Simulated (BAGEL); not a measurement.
# Be2H4 ((HBe-mu-H)2) at RI-MP2/def2-TZVP (density fitting with tzvpp-jkfit, cc-pvtz-ri for correlation)

What is the energy difference between two shapes of Be2H4 ((HBe-mu-H)2) at RI-MP2/def2-TZVP (density fitting with tzvpp-jkfit, cc-pvtz-ri for correlation)? 

The results are computed with BAGEL 1.2.2.

5 further runs of the same task are left out: 1 that didn't finish, 4 set aside as unsound or not needed.

## Step 1: Starting point

The species is Be2H4 (6 atoms), meant as a singlet with charge 0. Geometry: a GFN2-xTB relaxation, a rough one for these elements and not checked as a minimum.

Bond lengths: Be1–H2 1.292 Å, Be1–H3 1.475 Å, H3–Be4 1.481 Å, Be4–H5 1.293 Å, Be1–H6 1.483 Å, Be4–H6 1.475 Å. Angles: Be1–H3–Be4 87.5°, Be1–H6–Be4 87.4°, H2–Be1–H3 134.0°, H2–Be1–H6 133.5°, H3–Be1–H6 92.5°, H3–Be4–H5 133.5°, H3–Be4–H6 92.6°, H5–Be4–H6 133.9°.

## Step 2: Energy and forces at RI-MP2/def2-TZVP (density fitting with tzvpp-jkfit, cc-pvtz-ri for correlation)

Contents of calc.json:

```json
{ "bagel": [

{
  "title": "molecule",
  "basis": "def2-tzvp.json",
  "df_basis": "tzvpp-jkfit",
  "angstrom": true,
  "geometry": [
    { "atom": "Be", "xyz": [      -0.467270,       0.905320,       0.084100 ] },
    { "atom": "H", "xyz": [      -1.048410,       2.053320,       0.200840 ] },
    { "atom": "H", "xyz": [      -0.946290,      -0.489430,       0.077920 ] },
    { "atom": "Be", "xyz": [       0.466060,      -0.904900,      -0.086820 ] },
    { "atom": "H", "xyz": [       1.050010,      -2.053650,      -0.189130 ] },
    { "atom": "H", "xyz": [       0.945900,       0.489340,      -0.086910 ] }
  ]
},

{
  "title": "force",
  "method": [
    {
      "title": "mp2",
      "frozen": false,
      "aux_basis": "cc-pvtz-ri"
    }
  ]
}

]}
```

The basis set def2-TZVP is read from a file made from the Basis Set Exchange's data (not shown).

Launch:

```
$ BAGEL_NUM_THREADS=1 BAGEL calc.json > calc.out
```

Log:

```text
* using 1 threads per process

  ===============================================================
  ===============================================================

  *** Geometry ***

  { "atom" : "Be", "xyz" : [     -0.883012,      1.710807,      0.158926 ] },
  { "atom" : "H", "xyz" : [     -1.981208,      3.880212,      0.379533 ] },
  { "atom" : "H", "xyz" : [     -1.788229,     -0.924889,      0.147247 ] },
  { "atom" : "Be", "xyz" : [      0.880726,     -1.710013,     -0.164066 ] },
  { "atom" : "H", "xyz" : [      1.984231,     -3.880836,     -0.357404 ] },
  { "atom" : "H", "xyz" : [      1.787492,      0.924719,     -0.164236 ] },

  Number of auxiliary basis functions:      174

  Since a DF basis is specified, we compute 2- and 3-index integrals:
    o Being stored without compression. Storage requirement is 0.005 GB

  Number of basis functions:       62
  Number of electrons      :       12

    * METHOD: MOLECULE                             0.03

  The gradients will be computed analytically.

  *** RHF ***

  === Nuclear Repulsion ===
    15.6068018000

      * DIIS with orbital gradients will be used.

  === RHF iteration (def2-tzvp.json) ===
      0        -31.52222635          0.01644399           0.00
      1        -31.57160038          0.00422017           0.00
      2        -31.57570655          0.00032111           0.00
      3        -31.57573896          0.00003281           0.00
      4        -31.57573930          0.00000295           0.00
      5        -31.57573931          0.00000045           0.00
      6        -31.57573931          0.00000007           0.00
      7        -31.57573931          0.00000002           0.00
      8        -31.57573931          0.00000000           0.00
    * SCF iteration converged.

    * Permanent dipole moment:
           (    0.003180,    -0.001695,     0.009234) a.u.

  === DF-MP2 calculation ===

  Number of auxiliary basis functions:      282

  Since a DF basis is specified, we compute 2- and 3-index integrals:
    o Being stored without compression. Storage requirement is 0.009 GB

  Number of basis functions:       62
  Number of electrons      :       12

      MP2 correlation energy:   -0.1710040486

    * Permanent dipole moment: MP2 unrelaxed
           (    0.003145,    -0.001680,     0.009183) a.u.

  === Z-vector iteration ===

      0     0.00006607169756           0.00
      1     0.00000634705189           0.00
      2     0.00000055649267           0.00
      3     0.00000005448224           0.00
      4     0.00000000819487           0.00

    * Permanent dipole moment: MP2 relaxed
           (    0.003002,    -0.001603,     0.009037) a.u.

  * Nuclear energy gradient

    o Atom   0
        x         -0.0080412282
        y          0.0142519314
        z          0.0014522760
    o Atom   1
        x          0.0056813662
        y         -0.0111231948
        z         -0.0010548262
    o Atom   2
        x          0.0010342068
        y          0.0010377467
        z         -0.0001275982
    o Atom   3
        x          0.0076870615
        y         -0.0139601662
        z         -0.0012528736
    o Atom   4
        x         -0.0055463135
        y          0.0109246861
        z          0.0009974404
    o Atom   5
        x         -0.0008150928
        y         -0.0011310032
        z         -0.0000144184

    * METHOD: FORCE                                0.60

  ===============================================================
```

It took 1.1 s on 1 thread of Intel Xeon Platinum 8488C (Sapphire Rapids), shared host; peak memory 0.14 GiB.

## Step 3: The distorted shape

Contents of input.json:

```json
{ "bagel" : [

{
  "title" : "molecule",
  "basis" : "def2-tzvp.json",
  "df_basis" : "tzvpp-jkfit",
  "angstrom" : "true",
  "geometry" : [
    { "atom" : "Be", "xyz" : [      -0.379918,       0.888191,       0.018881 ] },
    { "atom" : "H", "xyz" : [      -1.076007,       2.065446,       0.153840 ] },
    { "atom" : "H", "xyz" : [      -0.987761,      -0.408875,      -0.060602 ] },
    { "atom" : "Be", "xyz" : [       0.471546,      -1.081036,      -0.085443 ] },
    { "atom" : "H", "xyz" : [       1.153254,      -2.068086,      -0.263246 ] },
    { "atom" : "H", "xyz" : [       0.963897,       0.538813,      -0.190937 ] }
  ]
},

{
  "title" : "force",
  "method" : [
    { "title" : "mp2", "frozen" : "false", "aux_basis" : "cc-pvtz-ri" }
  ]
}

]}
```

The basis set def2-TZVP is read from a file made from the Basis Set Exchange's data (not shown).

Launch:

```
$ BAGEL_NUM_THREADS=1 BAGEL input.json > input.out
```

Log:

```text
* using 1 threads per process

  ===============================================================
  ===============================================================

  *** Geometry ***

  { "atom" : "Be", "xyz" : [     -0.717941,      1.678438,      0.035680 ] },
  { "atom" : "H", "xyz" : [     -2.033359,      3.903127,      0.290715 ] },
  { "atom" : "H", "xyz" : [     -1.866598,     -0.772662,     -0.114521 ] },
  { "atom" : "Be", "xyz" : [      0.891093,     -2.042862,     -0.161464 ] },
  { "atom" : "H", "xyz" : [      2.179334,     -3.908116,     -0.497463 ] },
  { "atom" : "H", "xyz" : [      1.821501,      1.018209,     -0.360819 ] },

  Number of auxiliary basis functions:      174

  Since a DF basis is specified, we compute 2- and 3-index integrals:
    o Being stored without compression. Storage requirement is 0.005 GB

  Number of basis functions:       62
  Number of electrons      :       12

    * METHOD: MOLECULE                             0.03

  The gradients will be computed analytically.

  *** RHF ***

  === Nuclear Repulsion ===
    15.1826710918

      * DIIS with orbital gradients will be used.

  === RHF iteration (def2-tzvp.json) ===
      0        -31.50400700          0.01625660           0.00
      1        -31.55569758          0.00427773           0.00
      2        -31.56027622          0.00038006           0.00
      3        -31.56032444          0.00005655           0.00
      4        -31.56032552          0.00001110           0.00
      5        -31.56032556          0.00000302           0.00
      6        -31.56032557          0.00000057           0.00
      7        -31.56032557          0.00000011           0.00
      8        -31.56032557          0.00000002           0.00
      9        -31.56032557          0.00000001           0.00
    * SCF iteration converged.

    * Permanent dipole moment:
           (   -0.145842,     0.548319,    -0.104079) a.u.

  === DF-MP2 calculation ===

  Number of auxiliary basis functions:      282

  Since a DF basis is specified, we compute 2- and 3-index integrals:
    o Being stored without compression. Storage requirement is 0.009 GB

  Number of basis functions:       62
  Number of electrons      :       12

      MP2 correlation energy:   -0.1708629907

    * Permanent dipole moment: MP2 unrelaxed
           (   -0.143978,     0.542160,    -0.102275) a.u.

  === Z-vector iteration ===

      0     0.00007193333251           0.00
      1     0.00000764736202           0.00
      2     0.00000095077592           0.00
      3     0.00000019658969           0.00
      4     0.00000003829886           0.00
      5     0.00000000677591           0.00

    * Permanent dipole moment: MP2 relaxed
           (   -0.133633,     0.512632,    -0.098826) a.u.

  * Nuclear energy gradient

    o Atom   0
        x          0.0092731953
        y         -0.0109748982
        z          0.0024066984
    o Atom   1
        x         -0.0066559679
        y          0.0085191033
        z          0.0004511570
    o Atom   2
        x         -0.0087900816
        y          0.0205189385
        z         -0.0043478291
    o Atom   3
        x          0.0356430775
        y         -0.0733205233
        z          0.0023237558
    o Atom   4
        x         -0.0219566323
        y          0.0395422373
        z          0.0035180573
    o Atom   5
        x         -0.0075135910
        y          0.0157151424
        z         -0.0043518394

    * METHOD: FORCE                                0.60

  ===============================================================
```

Run time: 1.1 s. Hardware: 1 thread of Intel Xeon Platinum 8488C (Sapphire Rapids), shared host; peak memory 0.14 GiB.

## Step 4: Results

At RI-MP2/def2-TZVP (density fitting with tzvpp-jkfit, cc-pvtz-ri for correlation):

```
                                                                quantity         value
                                               first shape: total energy  -31.74674 Eh
    first shape: dipole moment (of the density that the program reports)        0.02 D
                                         first shape: correlation energy    -171.0 mEh
                                   first shape: largest force on an atom    0.845 eV/Å
                                           distorted shape: total energy  -31.73119 Eh
distorted shape: dipole moment (of the density that the program reports)        1.37 D
                                     distorted shape: correlation energy    -170.9 mEh
                               distorted shape: largest force on an atom    4.194 eV/Å
                                  energy change with the atoms displaced      0.423 eV
```

In words: With the atoms displaced the energy rises by 0.42 eV (9.8 kcal/mol). The first shape isn't relaxed at this level, so the change isn't measured from a minimum. The largest force (first shape) is 0.84 eV/Å: the shape isn't a stationary point for this species at this level.
